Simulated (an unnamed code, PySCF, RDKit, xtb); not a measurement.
# CHClFSn: a search for the lowest isomer, part 2 of 2

Given the formula CHClFSn (odd number of electrons) and nothing else, which arrangement of the atoms is the most stable in the gas at 298.15 K, and what are its properties?

xtb, the unnamed code and PySCF; isolated molecules.

## (12) Free energies and the winner

Energies in kcal/mol from c079b; G adds the thermal terms to the CCSD(T)/def2-SVP + MP2/def2-TZVPP - MP2/def2-SVP energy. The columns left of the relaxed level are at the tight-binding geometries.

```tsv
label	SMILES	spin	GFN2-xTB	HF/STO-3G	r2SCAN-D4/def2-SVP	B3LYP-D3(BJ)/def2-SVP	HF/def2-SVP	MP2/def2-SVP	CCSD(T)/def2-SVP + MP2/def2-TZVPP - MP2/def2-SVP	G	share at equilibrium	T1
c079b	[F][Sn][CH][Cl] ‡	doublet	0.0	0.0	0.0	0.0	0.0	0.0	0.0	0.0	76.3 %	0.019
c747a	[F][CH][Sn][Cl] ‡	doublet	-2.1	-52.6	-6.6	-6.4	-7.0	-0.6	0.3	1.0	15.3 %	0.019
c443a	[F][Sn][CH][Cl] ‡	doublet	0.8	2.5	1.6	1.2	2.2	1.3	1.2	1.4	7.2 %	0.019
c576a	[F][CH][Sn][Cl] ‡	doublet	-0.8	-50.2	-5.0	-4.8	-4.7	1.2	1.8	2.4	1.2 %	0.019
```

‡ marks the bonded skeleton alone, with all bonds drawn single: no Lewis structure was assigned that passes a check against the bond lengths.

Lowest found: c079b, `[F][Sn][CH][Cl]` ‡, a doublet of point group Cs. Bond lengths: C1–Cl2 1.726 Å, C1–Sn4 2.189 Å, F3–Sn4 1.975 Å, C1–H5 1.100 Å. Angles: Cl2–C1–Sn4 122.3°, C1–Sn4–F3 90.9°, Cl2–C1–H5 112.0°, Sn4–C1–H5 125.8°.

```xyz
5

C     0.1395   -1.7292   -1.0571
Cl    0.2457   -2.6223   -2.5308
F    -0.8558   -0.3349    1.3712
Sn   -1.7742   -1.3107   -0.0792
H     1.1292   -1.4138   -0.6952
```

‡ marks the bonded skeleton alone, with all bonds drawn single: no Lewis structure was assigned that passes a check against the bond lengths.

## (13) Density, orbitals and dipole (PBE0/def2-TZVPD)

The input, input.yaml:

```yaml
crystal:
  periodic: [false, false, false]
  atoms:
    - {symbol: C, position_ang: [0.139499, -1.729190, -1.057133]}
    - {symbol: Cl, position_ang: [0.245688, -2.622304, -2.530770]}
    - {symbol: F, position_ang: [-0.855763, -0.334898, 1.371188]}
    - {symbol: Sn, position_ang: [-1.774172, -1.310705, -0.079166]}
    - {symbol: H, position_ang: [1.129210, -1.413792, -0.695178]}
basis:
  gaussian:
    orbitals: def2-TZVPD
total_charge: 0
magnetization:
  spin_polarized: true
  initial_magnetization: 1
hamiltonian:
  xc: {name: PBE0}
output: {forces: true, orbitals: {seedname: orbitals}}
```

Command:

```
$ dft run input.yaml --threads 1 --pin off --max-ram 2610MiB --events-out events.jsonl --progress --plain --runs-dir runs
```

The log of the run, shortened:

```text
Warning: RAYON_NUM_THREADS=1 ignored (pool sized by the plan → 1); use --threads N
Functional definition: PBE0
  name "PBE0"
[...]
1218 factors; their error is unknown
[...]
mean field -22118.05473729 eV, -812.8235194393 hartree, gradient 6.0e-5 eV, S^2 0.756597; 0 other end points of the search recorded, 0 dependent functions left out
[...]
reference -22118.05478345 eV, -812.8235211359 hartree; 28, 27 occupied and 160, 161 virtual orbitals, 1218 factors
Total energy: -22118.05478345 eV, -812.8235211359 hartree
Atom 0 at     0.139499    -1.729190    -1.057133 Å, force    -0.022025    -0.071245    -0.112887 eV/Å
Atom 1 at     0.245688    -2.622304    -2.530770 Å, force    -0.024326     0.274926     0.452363 eV/Å
Atom 2 at    -0.855763    -0.334898     1.371188 Å, force    -0.189426    -0.201330    -0.299227 eV/Å
Atom 3 at    -1.774172    -1.310705    -0.079166 Å, force     0.534498     0.117163     0.108685 eV/Å
Atom 4 at     1.129210    -1.413792    -0.695178 Å, force    -0.298721    -0.119514    -0.148933 eV/Å
Dipole moment:    -0.268869    -0.186789    -0.263255 e Å
```

Run time: 8.1 s. Hardware: 1 thread of Intel Xeon 6975P-C (Granite Rapids), shared host; peak memory 0.53 GiB.

## (14) Frequencies after a tight-binding relaxation (GFN2-xTB)

The input, start.xyz:

```xyz
5
c079b
C      0.139499    -1.729190    -1.057133
Cl     0.245688    -2.622304    -2.530770
F     -0.855763    -0.334898     1.371188
Sn    -1.774172    -1.310705    -0.079166
H      1.129210    -1.413792    -0.695178
```

Command:

```
$ xtb start.xyz --gfn 2 --ohess tight --uhf 1
```

The log of the run, shortened:

```text
* xtb version 6.7.1
[...]
          :  # basis functions                  29          :
[...]
          :  # electrons                        23          :
[...]
          :  Hamiltonian                  GFN2-xTB          :
[...]
          :  net charge                          0          :
          :  unpaired electrons                  1          :
[...]
   *** convergence criteria satisfied after 20 iterations ***
[...]
   *** GEOMETRY OPTIMIZATION CONVERGED AFTER 8 ITERATIONS ***
[...]
   *** convergence criteria satisfied after 3 iterations ***
[...]
         ::                     SUMMARY                     ::
         :::::::::::::::::::::::::::::::::::::::::::::::::::::
         :: total energy             -14.025676669286 Eh    ::
         :: gradient norm              0.000020619112 Eh/a0 ::
         :: HOMO-LUMO gap              2.153883617423 eV    ::
         ::.................................................::
         :: SCC energy               -14.052554018462 Eh    ::
         :: -> isotropic ES            0.013325903495 Eh    ::
         :: -> anisotropic ES          0.004557314525 Eh    ::
         :: -> anisotropic XC          0.000398179033 Eh    ::
         :: -> dispersion             -0.003267495399 Eh    ::
         :: repulsion energy           0.026877349176 Eh    ::
         :: add. restraining           0.000000000000 Eh    ::
         :: total charge               0.000000000000 e     ::
         :::::::::::::::::::::::::::::::::::::::::::::::::::::
[...]
        12        1.0000           -0.3441497              -9.3648 (HOMO)
        13                         -0.2649963              -7.2109 (LUMO)
[...]
     #   Z          covCN         q      C6AA      α(0)
     1   6 C        2.682    -0.100    30.495     9.037
     2  17 Cl       0.922    -0.075   101.488    15.412
     3   9 F        0.698    -0.350    12.916     4.243
     4  50 Sn       1.593     0.434   444.838    45.397
     5   1 H        0.924     0.092     1.864     2.135
[...]
          | TOTAL ENERGY              -14.025676669286 Eh   |
          | TOTAL ENTHALPY            -14.004217177693 Eh   |
          | TOTAL FREE ENERGY         -14.043611201455 Eh   |
          | GRADIENT NORM               0.000020791335 Eh/α |
[...]
```

## (15) Electronic excitations (TD-CAM-B3LYP/def2-SVPD)

The input, calc.py:

```python
from pyscf import gto, dft, tdscf

mol = gto.M(
    atom='''
C        0.139499      -1.729190      -1.057133
Cl       0.245688      -2.622304      -2.530770
F       -0.855763      -0.334898       1.371188
Sn      -1.774172      -1.310705      -0.079166
H        1.129210      -1.413792      -0.695178
''',
    basis='def2-svpd',
    spin=1,
    verbose=3,
    max_memory=1860,
    ecp={'Sn': 'def2-svp'},
)

calc0 = dft.UKS(mol)
calc0.xc = 'cam-b3lyp'
calc0 = calc0.density_fit(auxbasis='def2-universal-jkfit')
calc0.max_cycle = 100
calc0.grids.level = 2
calc0.kernel()
if not calc0.converged:
    calc0 = calc0.newton().run(calc0.mo_coeff, calc0.mo_occ)

etot = calc0.e_tot
print('E(%s) = %.9f' % ('CAM-B3LYP', etot))

td = calc0.TDA()
td.nstates = 5
td.kernel()
td.analyze()
roots = td.e * 27.211386
osc = td.oscillator_strength()
print('state   eV      nm      f')
for i, (w, f) in enumerate(zip(roots, osc), 1):
    print('%3d %9.4f %8.1f %9.5f' % (i, w, 1239.842 / w, f))
```

Command:

```
$ OMP_NUM_THREADS=1 python calc.py
```

The log of the run:

```text
WARN: HOMO -0.626175043593649 >= LUMO -0.626175043593649

converged SCF energy = -812.742518769686  <S^2> = 0.75561428  2S+1 = 2.0056064
E(CAM-B3LYP) = -812.742518770
Excitation energies (eV)
[2.04594755 3.2224441  3.3559082  4.31659503 4.69070508]

** Excitation energies and oscillator strengths **
state   eV      nm      f
  1    2.0459    606.0   0.00208
  2    3.2224    384.8   0.00407
  3    3.3559    369.5   0.06706
  4    4.3166    287.2   0.05209
  5    4.6907    264.3   0.00111
```

The roots found:

```tsv
excited state	energy (eV)	strength
1	2.046	0.0021
2	3.222	0.0041
3	3.356	0.0671
4	4.317	0.0521
5	4.691	0.0011
```

## (16) The cation at the same geometry (PBE0/def2-TZVPD)

input.yaml, as its differences from that of step 13:

```diff
@@ -9,10 +9,4 @@
 basis:
-  gaussian:
-    orbitals: def2-TZVPD
-total_charge: 0
-magnetization:
-  spin_polarized: true
-  initial_magnetization: 1
-hamiltonian:
-  xc: {name: PBE0}
-output: {forces: true, orbitals: {seedname: orbitals}}
+  gaussian: {orbitals: def2-TZVPD}
+hamiltonian: {xc: {name: PBE0}}
+total_charge: 1
```

Command:

```
$ dft run input.yaml --threads 1 --pin off --max-ram 2610MiB --events-out events.jsonl --progress --plain --runs-dir runs
```

The log of the run:

```text
Warning: RAYON_NUM_THREADS=1 ignored (pool sized by the plan → 1); use --threads N
[... 2 set-up lines as earlier in the session ...]
  parameter a = 0.25
  parameter kappa = 0.804
  parameter beta = 0.06672455060314922
  exchange = (1 - a)*pbe_x(kappa = kappa, mu = beta*pi^2/3) + a*exact_x
  correlation = pbe_c(beta = beta)
1218 factors; their error is unknown
mean field evaluation 1: about -22096.2444 eV, gradient 8.6e1 eV
mean field evaluation 2: about -21863.7006 eV, gradient 2.5e2 eV
mean field evaluation 4: about -22104.9924 eV, gradient 4.1e1 eV
mean field evaluation 8: about -22109.1605 eV, gradient 3.4e-1 eV
mean field evaluation 16: about -22109.2658 eV, gradient 2.2e-4 eV
mean field -22109.26584840 eV, -812.5005337302 hartree, gradient 4.5e-5 eV, S^2 0.000000; 0 other end points of the search recorded, 0 dependent functions left out
reference -22109.26588897 eV, -812.5005352211 hartree; 27, 27 occupied and 161, 161 virtual orbitals, 1218 factors
Total energy: -22109.26588897 eV, -812.5005352211 hartree
```

It took 3.6 s on 1 thread of Intel Xeon 6975P-C (Granite Rapids), shared host.

Difference from the parent: 8.79 eV. Only this spin of the product was run; a higher spin can lie lower.

## (17) The anion at the same geometry (PBE0/def2-TZVPD)

input.yaml, as its differences from that of step 16:

```diff
@@ -11,2 +11,3 @@
 hamiltonian: {xc: {name: PBE0}}
-total_charge: 1
+scf: {lower_state_search: "off"}
+total_charge: -1
```

Command:

```
$ dft run input.yaml --threads 1 --pin off --max-ram 2610MiB --events-out events.jsonl --progress --plain --runs-dir runs
```

The log of the run, shortened:

```text
Warning: RAYON_NUM_THREADS=1 ignored (pool sized by the plan → 1); use --threads N
[... 2 set-up lines as earlier in the session ...]
[...]
1218 factors; their error is unknown
[...]
mean field -22119.79216183 eV, -812.8873686136 hartree, gradient 1.0e-6 eV, S^2 0.000000; 0 other end points of the search recorded, 0 dependent functions left out
reference -22119.79220081 eV, -812.8873700461 hartree; 28, 28 occupied and 160, 160 virtual orbitals, 1218 factors
Total energy: -22119.79220081 eV, -812.8873700461 hartree
Checks for a lower state left out: stability, starts, cluster_reference, orbital_swaps, neighbouring_geometries, increment
```

Run time: 2.5 s. Hardware: 1 thread of Intel Xeon 6975P-C (Granite Rapids), shared host.

Parent less the species with the added electron: 1.74 eV.

## (18) The quartet at the same geometry (PBE0/def2-TZVPD)

The input, input.yaml:

```yaml
crystal:
  periodic: [false, false, false]
  atoms:
    - symbol: C
      position_ang: [0.139499, -1.729190, -1.057133]
    - symbol: Cl
      position_ang: [0.245688, -2.622304, -2.530770]
    - symbol: F
      position_ang: [-0.855763, -0.334898, 1.371188]
    - symbol: Sn
      position_ang: [-1.774172, -1.310705, -0.079166]
    - symbol: H
      position_ang: [1.129210, -1.413792, -0.695178]
basis:
  gaussian: {orbitals: def2-TZVPD}
magnetization: {spin_polarized: true, initial_magnetization: 3}
hamiltonian: {xc: {name: PBE0}}
```

Command:

```
$ dft run input.yaml --threads 1 --pin off --max-ram 2610MiB --events-out events.jsonl --progress --plain --runs-dir runs
```

The log of the run, shortened:

```text
Warning: RAYON_NUM_THREADS=1 ignored (pool sized by the plan → 1); use --threads N
[... 7 set-up lines as earlier in the session ...]
1218 factors; their error is unknown
mean field evaluation 1: about -22108.7251 eV, gradient 3.9e1 eV
mean field evaluation 2: about -22075.2877 eV, gradient 1.0e2 eV
mean field evaluation 4: about -22114.9709 eV, gradient 7.3e0 eV
mean field evaluation 8: about -22115.2104 eV, gradient 1.3e-1 eV
mean field evaluation 16: about -22115.3181 eV, gradient 1.6e-3 eV
mean field -22115.31805931 eV, -812.7229483785 hartree, gradient 2.6e-5 eV, S^2 3.763542; 0 other end points of the search recorded, 0 dependent functions left out
reference -22115.31810521 eV, -812.7229500655 hartree; 29, 26 occupied and 159, 162 virtual orbitals, 1218 factors
Total energy: -22115.31810521 eV, -812.7229500655 hartree
```

It took 7.5 s on 1 thread of Intel Xeon 6975P-C (Granite Rapids), shared host; peak memory 0.53 GiB.

It lies 2.74 eV above the doublet.

## (19) Stability of the SCF solution (PBE0/def2-SVP)

The input, job.py:

```python
from pyscf import gto, dft

mol = gto.M(
    atom=[
    ('C', (0.139499, -1.729190, -1.057133)),
    ('Cl', (0.245688, -2.622304, -2.530770)),
    ('F', (-0.855763, -0.334898, 1.371188)),
    ('Sn', (-1.774172, -1.310705, -0.079166)),
    ('H', (1.129210, -1.413792, -0.695178)),
],
    spin=1,
    ecp={'Sn': 'def2-svp'},
    max_memory=1860,
    basis='def2-svp',
    verbose=3,
)

calc0 = dft.UKS(mol)
calc0.xc = 'pbe0'
calc0 = calc0.density_fit(auxbasis='def2-universal-jkfit')
calc0.grids.level = 3
calc0.max_cycle = 100
calc0.kernel()
if not calc0.converged:
    calc0 = calc0.newton().run(calc0.mo_coeff, calc0.mo_occ)

e_final = calc0.e_tot
print('Final energy', e_final)
mo_i, mo_e, stable_i, stable_e = calc0.stability(internal=True, external=True, return_status=True)
print('stable: internal', stable_i, 'external', stable_e)
```

Command:

```
$ OMP_NUM_THREADS=1 python job.py
```

The log of the run:

```text
WARN: HOMO -0.640644769912651 >= LUMO -0.640644769912651

converged SCF energy = -812.477461342793  <S^2> = 0.75577232  2S+1 = 2.005764
Final energy -812.477461342793
<class 'pyscf.df.df_jk.DFUKS'> wavefunction is stable in the internal stability analysis
<class 'pyscf.df.df_jk.DFUKS'> wavefunction is stable in the real -> complex stability analysis
<class 'pyscf.df.df_jk.DFUKS'> wavefunction has an UHF/UKS -> GHF/GKS instability
stable: internal True external False
```

The stability test raises a flag; for an open shell a flag towards a general spinor solution can be the free rotation of the spin.

## (20) Outcome

This closing draws on all 2 parts.

| quantity | value |
| --- | --- |
| lowest structure found | [F][Sn][CH][Cl] ‡, doublet, Cs |
| next finalist | [F][CH][Sn][Cl] ‡, doublet, 1.0 kcal/mol higher in G |
| share at equilibrium, among the finalists | 76.3 % |
| funnel | 26 starts, 12 minima at GFN2-xTB, 6 screening runs, 5 relaxed, 4 ranked |
| harmonic wavenumbers, lowest and highest (B3LYP-D3(BJ)/def2-SVP) | 88 and 3130 cm⁻¹ |
| rotational constants, same geometry | 0.2876, 0.04256, 0.03707 cm⁻¹ |
| dipole moment (PBE0/def2-TZVPD) | 2.02 D |
| HOMO energy (highest over α and β) (PBE0/def2-TZVPD) | -6.71 eV |
| LUMO energy (lowest over α and β) (PBE0/def2-TZVPD) | -3.49 eV |
| lowest excitation (TD-CAM-B3LYP/def2-SVPD) | 2.05 eV (f = 0.002) |
| strongest of the states computed, same level | 3.36 eV (f = 0.067) |
| vertical ionisation energy (to the singlet cation) | 8.79 eV |
| vertical electron affinity | 1.74 eV |
| vertical quartet less doublet | +2.74 eV |

In words: The search ends on `[F][Sn][CH][Cl]` ‡. Its margin of 1.0 kcal/mol is inside the likely error of CCSD(T)/def2-SVP + MP2/def2-TZVPP - MP2/def2-SVP with harmonic terms (about 1.5 kcal/mol), so the order of the first two is not settled. GFN2-xTB, HF/STO-3G, r2SCAN-D4/def2-SVP, B3LYP-D3(BJ)/def2-SVP, HF/def2-SVP and MP2/def2-SVP favour the doublet [F][CH][Sn][Cl] ‡. Spin-orbit coupling, which matters for elements this heavy, is left out. The stability test raises a flag; for an open shell a flag towards a general spinor solution can be the free rotation of the spin. Lowest found is not proven lowest: the search is finite, and each finalist counts with one conformer.

‡ marks the bonded skeleton alone, with all bonds drawn single: no Lewis structure was assigned that passes a check against the bond lengths.
